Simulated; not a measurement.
# The first electron to leave Rg¹⁸⁺

Rg¹⁸⁺ stands in [Hg] 5f(5/2: 6, 7/2: 5) 6p(1/2: 2, 3/2: 0). From which sub-shell is an electron easiest to take? Each removal is a run of its own. The parent's configuration is the lowest that an earlier search found at this level.

The numbers are computed with a radial shooting solver on a logarithmic mesh, Libxc functionals (Dirac Kohn-Sham, BLYP, spin-unpolarised, spherical densities, finite nucleus), except any that are marked as measured or tabulated.

5 further runs of the same task are left out: 5 set aside as unsound or not needed.

### Step 1. The atom as given

```
element            : roentgenium (Z = 111)
charge             : +18
electrons          : 93
configuration      : [Hg] 5f(5/2: 6, 7/2: 5) 6p(1/2: 2, 3/2: 0)
nuclear rms radius : 6.0522 fm
```

In the logs a row gives level, spin channel, occupation and eigenvalue; Etot, Ekin, Encl (electron-nucleus), Eh (Hartree) and Exc are energies, all in hartree; err is the last residual, it the number of iterations.

A shell typed twice in an input gives the lower j, then the higher j.

### Step 2. The parent, Rg¹⁸⁺

From an earlier run at this level the parent has E = -46093.455155 hartree and these outer levels (eV):

| level | occupation | energy (eV) |
| --- | --- | --- |
| 5p3/2 | 4 | -781.17 |
| 5d3/2 | 4 | -627.66 |
| 5d5/2 | 6 | -597.77 |
| 6s1/2 | 2 | -456.03 |
| 6p1/2 | 2 | -414.62 |
| 5f5/2 | 6 | -414.03 |
| 5f7/2 | 5 | -407.19 |
| 6p3/2 | 0 | -357.19 |

### Step 3. Remove 5f7/2: [Hg] 5f(5/2: 6, 7/2: 4) 6p(1/2: 2, 3/2: 0)

Settings of this run:

```text
Z 111
configuration [Hg] 5f6 5f4 6p2 6p0
relativity Dirac
functional b88,lyp
spin unpolarised
j_filling energy
nucleus finite rms 6.0522 fm
c 137.035999084
```

Log:

```text
1s1/2   1   2.0000       -6877.18958655
2s1/2   1   2.0000       -1402.76955212
2p1/2   1   2.0000       -1367.52683560
2p3/2   1   4.0000        -988.96938094
3s1/2   1   2.0000        -385.58078488
3p1/2   1   2.0000        -368.12568923
3p3/2   1   4.0000        -276.80861854
3d3/2   1   4.0000        -249.16391653
3d5/2   1   6.0000        -233.37117408
4s1/2   1   2.0000        -119.88896313
4p1/2   1   2.0000        -111.32982542
4p3/2   1   4.0000         -85.37031049
4d3/2   1   4.0000         -71.97571819
4d5/2   1   6.0000         -67.73405312
4f5/2   1   6.0000         -50.16150542
4f7/2   1   8.0000         -48.91566975
5s1/2   1   2.0000         -41.30526240
5p1/2   1   2.0000         -37.47446578
5p3/2   1   4.0000         -29.93694623
5d3/2   1   4.0000         -24.27871635
5d5/2   1   6.0000         -23.16704886
5f5/2   1   6.0000         -16.37407708
5f7/2   1   4.0000         -16.11568731
6s1/2   1   2.0000         -17.77621994
6p1/2   1   2.0000         -16.23081491
6p3/2   1   0.0000         -14.03659319
Etot -46077.91719837977
Ekin 65151.067901660936
Encl -125640.97238736799
Eh 15087.412150301672
Exc -675.4248629743904
err 1.206673811727471e-09
it 15
```

E − E(parent) = 422.81 eV.

### Step 4. Remove 5f5/2: [Hg] 5f(5/2: 5, 7/2: 5) 6p(1/2: 2, 3/2: 0)

Settings, as their differences from step 3:

```diff
@@ -1,3 +1,3 @@
 Z 111
-configuration [Hg] 5f6 5f4 6p2 6p0
+configuration [Hg] 5f5 5f5 6p2 6p0
 relativity Dirac
```

Log:

```text
1s1/2   1   2.0000       -6877.21043428
2s1/2   1   2.0000       -1402.79109711
2p1/2   1   2.0000       -1367.54824285
2p3/2   1   4.0000        -988.99093283
3s1/2   1   2.0000        -385.60019350
3p1/2   1   2.0000        -368.14550064
3p3/2   1   4.0000        -276.82720194
3d3/2   1   4.0000        -249.18363133
3d5/2   1   6.0000        -233.39059406
4s1/2   1   2.0000        -119.90443138
4p1/2   1   2.0000        -111.34535689
4p3/2   1   4.0000         -85.38548660
4d3/2   1   4.0000         -71.99095773
4d5/2   1   6.0000         -67.74919150
4f5/2   1   6.0000         -50.17664601
4f7/2   1   8.0000         -48.93071877
5s1/2   1   2.0000         -41.31714133
5p1/2   1   2.0000         -37.48617412
5p3/2   1   4.0000         -29.94661813
5d3/2   1   4.0000         -24.28779626
5d5/2   1   6.0000         -23.17560784
5f5/2   1   5.0000         -16.38149572
5f7/2   1   5.0000         -16.12287821
6s1/2   1   2.0000         -17.78020466
6p1/2   1   2.0000         -16.23448351
6p3/2   1   0.0000         -14.03932597
Etot -46077.658694739
Ekin 65150.359809210095
Encl -125638.71476814797
Eh 15086.093021683195
Exc -675.3967574843239
err 1.211360316013935e-09
it 15
```

E − E(parent) = 429.84 eV.

### Step 5. Remove 6p1/2: [Hg] 5f(5/2: 6, 7/2: 5) 6p(1/2: 1, 3/2: 0)

Settings, as their differences from step 4:

```diff
@@ -1,3 +1,3 @@
 Z 111
-configuration [Hg] 5f5 5f5 6p2 6p0
+configuration [Hg] 5f6 5f5 6p1 6p0
 relativity Dirac
```

Log:

```text
1s1/2   1   2.0000       -6877.04773839
2s1/2   1   2.0000       -1402.55114910
2p1/2   1   2.0000       -1367.32461922
2p3/2   1   4.0000        -988.74319968
3s1/2   1   2.0000        -385.30755626
3p1/2   1   2.0000        -367.85642687
3p3/2   1   4.0000        -276.53362691
3d3/2   1   4.0000        -248.89027822
3d5/2   1   6.0000        -233.09528080
4s1/2   1   2.0000        -119.62930011
4p1/2   1   2.0000        -111.06990814
4p3/2   1   4.0000         -85.11657116
4d3/2   1   4.0000         -71.72027363
4d5/2   1   6.0000         -67.47995559
4f5/2   1   6.0000         -49.89913812
4f7/2   1   8.0000         -48.65422298
5s1/2   1   2.0000         -41.08032704
5p1/2   1   2.0000         -37.25198417
5p3/2   1   4.0000         -29.73889478
5d3/2   1   4.0000         -24.08956042
5d5/2   1   6.0000         -22.98530334
5f5/2   1   6.0000         -16.21066678
5f7/2   1   5.0000         -15.95577652
6s1/2   1   2.0000         -17.67618399
6p1/2   1   1.0000         -16.13823896
6p3/2   1   0.0000         -13.96709963
Etot -46077.768282790545
Ekin 65140.88061535492
Encl -125651.11575169243
Eh 15108.369423019538
Exc -675.9025694725772
err 1.3405740799213058e-09
it 15
```

E − E(parent) = 426.86 eV.

### Step 6. Remove 6s1/2: [Xe] 4f14 5d10 5f(5/2: 6, 7/2: 5) 6s1 6p(1/2: 2, 3/2: 0)

Settings, as their differences from step 5:

```diff
@@ -1,3 +1,3 @@
 Z 111
-configuration [Hg] 5f6 5f5 6p1 6p0
+configuration [Xe] 4f14 5d10 5f6 5f5 6s1 6p2 6p0
 relativity Dirac
```

Log:

```text
1s1/2   1   2.0000       -6877.06016518
2s1/2   1   2.0000       -1402.57359522
2p1/2   1   2.0000       -1367.34427366
2p3/2   1   4.0000        -988.76614738
3s1/2   1   2.0000        -385.33494187
3p1/2   1   2.0000        -367.88323367
3p3/2   1   4.0000        -276.56146747
3d3/2   1   4.0000        -248.91800029
3d5/2   1   6.0000        -233.12326479
4s1/2   1   2.0000        -119.65878355
4p1/2   1   2.0000        -111.09927872
4p3/2   1   4.0000         -85.14607945
4d3/2   1   4.0000         -71.74985590
4d5/2   1   6.0000         -67.50955827
4f5/2   1   6.0000         -49.92891613
4f7/2   1   8.0000         -48.68401413
5s1/2   1   2.0000         -41.10895592
5p1/2   1   2.0000         -37.28045644
5p3/2   1   4.0000         -29.76603759
5d3/2   1   4.0000         -24.11593716
5d5/2   1   6.0000         -23.01111729
5f5/2   1   6.0000         -16.23457154
5f7/2   1   5.0000         -15.97936353
6s1/2   1   1.0000         -17.69335623
6p1/2   1   2.0000         -16.15438764
6p3/2   1   0.0000         -13.97970066
Etot -46076.22982439524
Ekin 65138.49997197912
Encl -125644.80032671404
Eh 15105.904585942491
Exc -675.8340556028156
err 1.3585740719369997e-09
it 15
```

E − E(parent) = 468.73 eV.

### Step 7. What came out

| case | final configuration | Δ-SCF (eV) | −ε of the level emptied (eV) |
| --- | --- | --- | --- |
| remove 5f7/2 | [Hg] 5f(5/2: 6, 7/2: 4) 6p(1/2: 2, 3/2: 0) | 422.81 | 407.19 |
| remove 6p1/2 | [Hg] 5f(5/2: 6, 7/2: 5) 6p(1/2: 1, 3/2: 0) | 426.86 | 414.62 |
| remove 5f5/2 | [Hg] 5f(5/2: 5, 7/2: 5) 6p(1/2: 2, 3/2: 0) | 429.84 | 414.03 |
| remove 6s1/2 | [Xe] 4f14 5d10 5f(5/2: 6, 7/2: 5) 6s1 6p(1/2: 2, 3/2: 0) | 468.73 | 456.03 |

Removal from 5f7/2 costs least (422.81 eV), ahead of 6p1/2 (426.86 eV). 5f7/2 is also the highest occupied level of the parent.

Timing: 5 timed runs behind this took 0.25 s of wall time each, on one thread (processor not recorded).
